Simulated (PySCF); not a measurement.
# C45H31BN2O2: NMR shifts, electronic excitations, part 2 of 4

PySCF 2.14.0. Atoms count from 0. The steps go on from the part before.

## 3. Electronic excitations: TDA PBE/6-31G*

Job settings and geometry (Å):

```
{"job": {"kind": "uv", "basis": "6-31G*", "grid": 1, "kgrid": 1, "vcut": 1.0, "nstates": 1, "ntriplets": 0, "tda": true, "delta": ["ip_vertical"], "pop": false, "xc": "PBE", "scf": {"conv": 1e-06}}, "charge": 0, "multiplicity": 1}
C     11.558722     0.189858    -1.132511
N     10.231954     0.203097    -0.577074
C      9.603231    -0.990840    -0.226333
C     10.294455    -2.185614    -0.098871
C      9.622870    -3.370612     0.183859
C      8.257124    -3.365049     0.357443
C      7.553960    -2.169691     0.268082
C      8.210836    -0.984401    -0.017113
N      7.526407     0.223504    -0.124004
C      6.108550     0.240051    -0.140311
C      5.365949     0.192700     1.034562
C      3.987267     0.206204     0.983183
C      3.316724     0.272584    -0.240403
C      1.870698     0.288035    -0.345745
C      1.010873    -0.143889     0.585870
C     -0.433036    -0.126705     0.458729
C     -1.201414    -0.963629     1.272221
C     -2.575569    -0.984316     1.173852
C     -3.236995    -0.161070     0.263518
C     -4.701404    -0.175289     0.164891
C     -5.324427    -0.088965    -1.077982
C     -6.710116    -0.118756    -1.159960
C     -7.506916    -0.201714    -0.007760
C     -6.855169    -0.271756     1.232589
C     -5.470675    -0.276282     1.320983
O     -7.552811    -0.344029     2.390395
C     -8.907707    -0.212836     2.421300
C     -9.448425    -0.164882     3.708906
C    -10.801566     0.010513     3.883677
C    -11.628529     0.150667     2.774796
C    -11.093601     0.083486     1.507955
C     -9.725694    -0.119437     1.278584
B     -9.026015    -0.220930    -0.098596
C     -9.551081    -0.342407    -1.549265
C    -10.875266    -0.587614    -1.937288
C    -11.254673    -0.673649    -3.257795
C    -10.306669    -0.507174    -4.261001
C     -8.989200    -0.290681    -3.928743
C     -8.605134    -0.226443    -2.586444
O     -7.266739    -0.060115    -2.393519
C     -2.474564     0.686202    -0.539402
C     -1.100313     0.704929    -0.444191
C      4.077230     0.341087    -1.409825
C      5.454899     0.318095    -1.363793
C      8.225642     1.424805    -0.048303
C      7.580116     2.620301     0.219704
C      8.294654     3.809992     0.287125
C      9.660216     3.799059     0.111912
C     10.320072     2.602409    -0.148728
C      9.617604     1.412127    -0.254729
H     12.343241     0.192562    -0.366177
H     11.686546     1.066200    -1.768739
H     11.676804    -0.699343    -1.752507
H     11.365456    -2.209753    -0.221906
H     10.183129    -4.290160     0.260664
H      7.725072    -4.280229     0.568377
H      6.483873    -2.164614     0.406716
H      5.879841     0.153467     1.984012
H      3.421999     0.188374     1.902218
H      1.490279     0.647365    -1.292888
H      1.384576    -0.585277     1.500621
H     -0.705407    -1.615834     1.977942
H     -3.146537    -1.659264     1.794214
H     -4.741854    -0.031256    -1.983932
H     -5.004347    -0.323387     2.292234
H     -8.778617    -0.251717     4.550847
H    -11.213761     0.054543     4.880580
H    -12.687094     0.316138     2.910853
H    -11.744999     0.211577     0.657951
H    -11.616910    -0.736273    -1.168762
H    -12.283703    -0.873409    -3.517737
H    -10.596489    -0.564356    -5.299455
H     -8.229397    -0.184048    -4.688052
H     -2.971632     1.356063    -1.225356
H     -0.537940     1.389863    -1.060857
H      3.572628     0.400033    -2.363399
H      6.035622     0.364475    -2.272801
H      6.510782     2.626239     0.364769
H      7.772189     4.733413     0.484521
H     10.229795     4.714212     0.173200
H     11.391213     2.613340    -0.270307
```

With the program's defaults for keys left out, this is: TDA PBE/6-31G*, vertical, gas phase, core orbitals frozen in the response, virtual orbitals cut by energy.

The program printed:

```text
final grid: 302035 points
cycle   1  E = -2015.2309643436  dE =  9.026e+00  |g| = 1.388e+00  |ddm| = 1.061e+01
cycle   2  E = -2014.4066761942  dE =  8.243e-01  |g| = 2.263e+00  |ddm| = 4.109e+00
cycle   3  E = -2015.4786767972  dE = -1.072e+00  |g| = 9.589e-01  |ddm| = 3.318e+00
cycle   4  E = -2015.7414573697  dE = -2.628e-01  |g| = 1.907e-01  |ddm| = 1.392e+00
cycle   5  E = -2015.7476854805  dE = -6.228e-03  |g| = 1.156e-01  |ddm| = 3.212e-01
cycle   6  E = -2015.7508137043  dE = -3.128e-03  |g| = 4.815e-02  |ddm| = 1.814e-01
cycle   7  E = -2015.7514000600  dE = -5.864e-04  |g| = 1.817e-02  |ddm| = 7.042e-02
cycle   8  E = -2015.7514799991  dE = -7.994e-05  |g| = 4.856e-03  |ddm| = 2.420e-02
cycle   9  E = -2015.7514851092  dE = -5.110e-06  |g| = 1.340e-03  |ddm| = 6.648e-03
cycle  10  E = -2015.7514849846  dE =  1.246e-07  |g| = 6.155e-04  |ddm| = 2.155e-03
converged SCF energy = -2015.7514849846
Vertical ionisation energy (delta-SCF) = 5.4617 eV   <S^2> = 0.752

Static polarisability (au): isotropic 642.877, principal 364.869 454.229 1109.532

Singlet excitations
state   eV       nm        f      main configurations
  1   0.9968   1243.8   0.00162   H->L 1.00
```

Run time: 1.8 min. Hardware: 4 threads of Arm Neoverse N1, shared host; peak memory 2.8 GiB.

The orbitals next to the gap, with their largest atomic shares:

```
orbital     eV                         atoms
 HOMO−4  -5.69  C37 11 %, C27 11 %, C34 10 %
 HOMO−3  -5.09  C13 16 %, C14 12 %, C18 10 %
 HOMO−2  -4.98  C24 16 %, C20 16 %, O25 11 %
 HOMO−1  -4.97   C48 14 %, C3 14 %, C45 14 %
   HOMO  -3.46      N1 20 %, N8 18 %, C4 6 %
   LUMO  -2.46    B32 12 %, C13 8 %, C14 6 %
 LUMO+1  -2.07   B32 14 %, C14 10 %, C13 7 %
 LUMO+2  -1.16    C22 12 %, C19 8 %, C26 5 %
 LUMO+3  -1.11  C10 24 %, C42 23 %, C11 18 %
```

Leading natural transition orbitals of singlet state 1: the hole lies on N1, N8 about 17 % each; the particle on B32 11 %; C13, C19 about 6 % each.

Ground-state properties from the same run:

```
           property  computed
  dipole moment (D)      1.19
polarisability (Å³)     95.26
 HOMO–LUMO gap (eV)      1.00
      −ε(HOMO) (eV)      3.46
```

The fields below are evaluated on a grid from the run's orbitals.

Frontier orbitals at PBE/6-31G*, with the share of their density that lies nearest to each atom:

```
orbital  energy (eV)                            lies on
   HOMO        -3.46             N1, N8 about 17 % each
   LUMO        -2.46  B32 11 %; C13, C19 about 6 % each
```

ELF in a plane through or near 37 of the atoms.

Values, 10 rows by 14 columns:
```
0.00 0.00 0.00 0.00 0.00 0.00 0.00 0.00 0.00 0.00 0.00 0.00 0.00 0.00
0.00 0.00 0.00 0.00 0.00 0.00 0.00 0.00 0.00 0.00 0.00 0.00 0.06 0.00
0.00 0.00 0.00 0.00 0.00 0.00 0.00 0.00 0.00 0.00 0.10 0.53 0.64 0.00
0.00 0.00 0.00 0.00 0.91 0.39 0.03 0.04 0.05 0.96 0.88 0.62 0.62 0.11
0.00 0.14 0.06 0.05 0.51 0.29 0.67 0.65 0.73 0.44 0.40 0.25 0.64 0.00
0.00 0.96 0.60 0.14 0.59 0.63 0.41 0.80 0.86 0.76 0.38 0.50 0.15 0.00
0.00 0.05 0.12 0.00 1.00 0.92 0.51 0.07 0.10 0.96 0.53 0.56 0.40 0.00
0.00 0.00 0.00 0.00 0.10 0.16 0.00 0.00 0.00 0.01 0.10 0.67 0.68 0.00
0.00 0.00 0.00 0.00 0.00 0.00 0.00 0.00 0.00 0.00 0.74 0.29 0.07 0.00
0.00 0.00 0.00 0.00 0.00 0.00 0.00 0.00 0.00 0.00 0.00 0.00 0.00 0.00
```
The map spans 30.6 Å across and 15.9 Å up, centred on the molecule. Atoms in the plane (x, y in Å): C0 (-11.6, -1.0), N1 (-10.2, -0.4), N8 (-7.5, 0.0), C9 (-6.1, 0.0), C10 (-5.4, 1.1), C11 (-4.0, 1.1), C12 (-3.3, -0.2), C13 (-1.9, -0.3), C14 (-1.0, 0.7), C15 (0.4, 0.5), C18 (3.2, 0.3), C19 (4.7, 0.2), C20 (5.3, -1.1), C21 (6.7, -1.2), C22 (7.5, 0.0), C23 (6.9, 1.2), C24 (5.5, 1.3), O25 (7.6, 2.4), C26 (8.9, 2.4), C27 (9.5, 3.7), C31 (9.7, 1.2), B32 (9.0, -0.1), C33 (9.5, -1.6), C37 (9.0, -4.0), C38 (8.6, -2.6), O39 (7.2, -2.4), C42 (-4.1, -1.3), C43 (-5.5, -1.3), H50 (-12.3, -0.2), H57 (-5.9, 2.1), H58 (-3.4, 2.0), H63 (4.7, -2.0), H64 (5.0, 2.3), H65 (8.8, 4.5), H72 (8.2, -4.7), H75 (-3.6, -2.3), H76 (-6.1, -2.2).

On the surface of density 0.002 e/bohr³ the electrostatic potential runs from -0.91 V near C5 to 0.93 V near H60.

## 4. NMR shifts: GIAO PW91/6-31G

The job, as its differences from that of step 3:

```diff
@@ -1,2 +1,2 @@
-{"job": {"kind": "uv", "basis": "6-31G*", "grid": 1, "kgrid": 1, "vcut": 1.0, "nstates": 1, "ntriplets": 0, "tda": true, "delta": ["ip_vertical"], "pop": false, "xc": "PBE", "scf": {"conv": 1e-06}}, "charge": 0, "multiplicity": 1}
+{"job": {"kind": "nmr", "basis": "6-31G", "pop": false, "xc": "PW91"}, "charge": 0, "multiplicity": 1}
 C     11.558722     0.189858    -1.132511
```

Method: GIAO PW91/6-31G NMR shielding, non-relativistic, gas phase.

The program printed:

```text
start: PBE on a coarse grid of 68963 points
cycle   1  E = -2015.4298154947  dE =  9.434e+00  |g| = 1.310e+00  |ddm| = 1.061e+01
cycle   2  E = -2014.6252019480  dE =  8.046e-01  |g| = 2.165e+00  |ddm| = 4.446e+00
cycle   3  E = -2015.6778459107  dE = -1.053e+00  |g| = 8.634e-01  |ddm| = 3.609e+00
cycle   4  E = -2015.8987277707  dE = -2.209e-01  |g| = 1.888e-01  |ddm| = 1.472e+00
cycle   5  E = -2015.9058706703  dE = -7.143e-03  |g| = 9.955e-02  |ddm| = 3.450e-01
cycle   6  E = -2015.9082097890  dE = -2.339e-03  |g| = 4.281e-02  |ddm| = 1.889e-01
cycle   7  E = -2015.9087249252  dE = -5.151e-04  |g| = 1.133e-02  |ddm| = 6.840e-02
cycle   8  E = -2015.9087537867  dE = -2.886e-05  |g| = 4.988e-03  |ddm| = 2.192e-02
final grid: 640054 points
cycle   9  E = -2017.0978720982  dE = -9.235e-05  |g| = 5.253e-02  |ddm| = 2.470e-01
cycle  10  E = -2017.0947082145  dE =  3.164e-03  |g| = 1.326e-01  |ddm| = 1.951e-01
cycle  11  E = -2017.0983633923  dE = -3.655e-03  |g| = 1.281e-02  |ddm| = 1.560e-01
cycle  12  E = -2017.0984153552  dE = -5.196e-05  |g| = 3.037e-03  |ddm| = 2.132e-02
cycle  13  E = -2017.0984168753  dE = -1.520e-06  |g| = 1.795e-03  |ddm| = 5.886e-03
cycle  14  E = -2017.0984183142  dE = -1.439e-06  |g| = 5.036e-04  |ddm| = 2.834e-03
cycle  15  E = -2017.0984184989  dE = -1.847e-07  |g| = 1.070e-04  |ddm| = 7.945e-04
cycle  16  E = -2017.0984212176  dE = -2.719e-06  |g| = 4.148e-05  |ddm| = 2.053e-04
converged SCF energy = -2017.0984212176

GIAO shielding tensors (ppm)
atom      isotropic    diamagn.    paramagn.     s11        s22        s33       span
  0 C      162.499     219.296     -56.796    143.997    153.219    190.281     46.284
  1 N      180.110     333.175    -153.066    144.054    198.073    198.202     54.147
  2 C       68.745     262.047    -193.302      7.991     55.016    143.227    135.236
  3 C       91.861     247.529    -155.668     20.763     78.475    176.346    155.582
  4 C       82.415     260.187    -177.772     -5.879     73.400    179.725    185.604
  5 C       82.687     257.496    -174.809     -4.905     73.458    179.508    184.413
  6 C       91.132     273.717    -182.585     22.157     75.006    176.233    154.077
  7 C       66.121     254.552    -188.431      4.242     52.307    141.815    137.573
  8 N      153.932     360.367    -206.435    131.539    160.239    170.019     38.480
  9 C       64.445     283.418    -218.973    -24.370     69.484    148.221    172.591
 10 C       67.383     270.203    -202.820    -31.616     58.001    175.764    207.381
 11 C       78.053     278.727    -200.674     -9.106     62.097    181.168    190.274
 12 C       66.131     262.723    -196.591     -8.214     22.383    184.224    192.438
 13 C       71.499     274.666    -203.166     -8.701     73.658    149.542    158.243
 14 C       70.811     271.428    -200.618     -9.769     71.704    150.497    160.266
 15 C       66.500     265.909    -199.409     -9.423     26.485    182.437    191.860
 16 C       72.175     274.414    -202.239    -12.458     61.585    167.399    179.856
 17 C       74.585     271.385    -196.800    -11.909     62.782    172.883    184.792
 18 C       61.180     272.503    -211.323    -10.916     22.012    172.445    183.362
 19 C       57.326     263.083    -205.757    -14.482     15.426    171.033    185.515
 20 C       92.548     281.150    -188.602     29.653     79.968    168.024    138.371
 21 C       47.801     272.807    -225.007    -24.042     43.392    124.052    148.093
 22 C       83.356     252.931    -169.576     -3.893     50.410    203.550    207.442
 23 C       47.996     275.229    -227.233    -24.119     43.735    124.372    148.491
 24 C       92.150     278.789    -186.639     29.158     79.958    167.334    138.176
 25 O      124.652     427.178    -302.525     31.521     61.398    281.036    249.515
 26 C       44.988     242.422    -197.434    -34.968     42.862    127.071    162.040
 27 C       83.065     265.857    -182.792      8.393     68.043    172.758    164.365
 28 C       72.140     253.448    -181.308    -19.585     54.703    181.300    200.885
 29 C       80.404     248.121    -167.717    -10.133     65.903    185.443    195.576
 30 C       69.941     255.557    -185.616    -19.917     53.642    176.098    196.014
 31 C       77.027     265.377    -188.350      6.779     23.816    200.484    193.705
 32 B       78.782     217.578    -138.795     41.233     49.360    145.754    104.522
 33 C       76.929     265.494    -188.566      6.607     23.675    200.504    193.897
 34 C       69.927     255.908    -185.981    -19.934     53.671    176.045    195.979
 35 C       80.416     249.146    -168.729    -10.156     65.922    185.484    195.639
 36 C       72.103     254.214    -182.110    -19.645     54.734    181.220    200.865
 37 C       83.103     267.702    -184.599      8.548     67.925    172.835    164.286
 38 C       44.867     242.950    -198.083    -34.910     42.698    126.814    161.724
 39 O      124.537     429.778    -305.240     30.681     61.489    281.443    250.761
 40 C       74.631     273.071    -198.440    -12.832     63.126    173.599    186.431
 41 C       78.909     276.095    -197.186     -8.197     63.886    181.037    189.233
 42 C       68.404     279.205    -210.801    -21.228     59.621    166.818    188.045
 43 C       69.813     270.142    -200.328    -18.245     57.577    170.108    188.353
 44 C       65.324     253.428    -188.103      4.323     50.179    141.470    137.147
 45 C       90.042     271.655    -181.613     21.150     72.980    175.997    154.848
 46 C       82.534     256.316    -173.783     -5.404     73.338    179.669    185.073
 47 C       82.543     259.074    -176.530     -5.733     73.596    179.767    185.500
 48 C       91.857     246.656    -154.799     20.905     78.223    176.444    155.539
 49 C       68.804     261.829    -193.025      7.720     55.358    143.334    135.614
 50 H       30.063      13.777      16.286     25.958     27.051     37.178     11.221
 51 H       29.832      18.894      10.938     25.602     28.551     35.343      9.741
 52 H       29.834      18.829      11.005     25.624     28.552     35.326      9.703
 53 H       26.986      13.082      13.905     22.782     26.720     31.457      8.674
 54 H       26.533      18.009       8.524     23.574     27.882     28.143      4.569
 55 H       26.676      37.690     -11.015     23.483     27.115     29.429      5.946
 56 H       27.422      53.349     -25.928     21.455     26.219     34.591     13.135
 57 H       25.322      40.518     -15.196     22.162     23.108     30.695      8.533
 58 H       25.028      46.980     -21.952     20.720     24.021     30.344      9.624
 59 H       25.565      49.125     -23.560     20.558     24.208     31.929     11.371
 60 H       25.621      45.978     -20.356     20.880     24.084     31.900     11.020
 61 H       25.572      42.557     -16.985     21.420     25.226     30.070      8.650
 62 H       25.194      41.438     -16.244     20.114     24.383     31.086     10.972
 63 H       25.564      49.201     -23.637     19.371     25.680     31.641     12.269
 64 H       25.559      46.307     -20.748     19.332     25.627     31.716     12.384
 65 H       25.340      40.412     -15.072     20.745     25.724     29.550      8.805
 66 H       25.211      17.699       7.512     21.584     26.141     27.908      6.324
 67 H       25.464       7.170      18.295     21.651     26.566     28.176      6.526
 68 H       24.219      19.153       5.066     17.474     25.131     30.050     12.577
 69 H       24.220      18.399       5.821     17.454     25.147     30.058     12.604
 70 H       25.464       7.879      17.586     21.657     26.567     28.169      6.512
 71 H       25.209      19.939       5.270     21.568     26.139     27.921      6.353
 72 H       25.340      42.764     -17.424     20.738     25.759     29.524      8.786
 73 H       25.183      44.037     -18.855     19.889     24.332     31.327     11.438
 74 H       25.038      46.296     -21.258     20.273     24.193     30.647     10.374
 75 H       25.368      45.755     -20.386     21.697     24.545     29.863      8.166
 76 H       25.283      40.703     -15.420     21.683     23.749     30.418      8.734
 77 H       27.586      51.713     -24.127     21.948     25.953     34.856     12.908
 78 H       26.675      35.993      -9.318     23.548     27.019     29.459      5.911
 79 H       26.534      16.537       9.998     23.602     27.865     28.137      4.535
 80 H       26.992      12.575      14.417     22.842     26.718     31.417      8.575
```

Run time: 52 s. Hardware: 4 threads of Arm Neoverse N1, shared host; peak memory 1.9 GiB.

(Continued in part 3 of 4.)
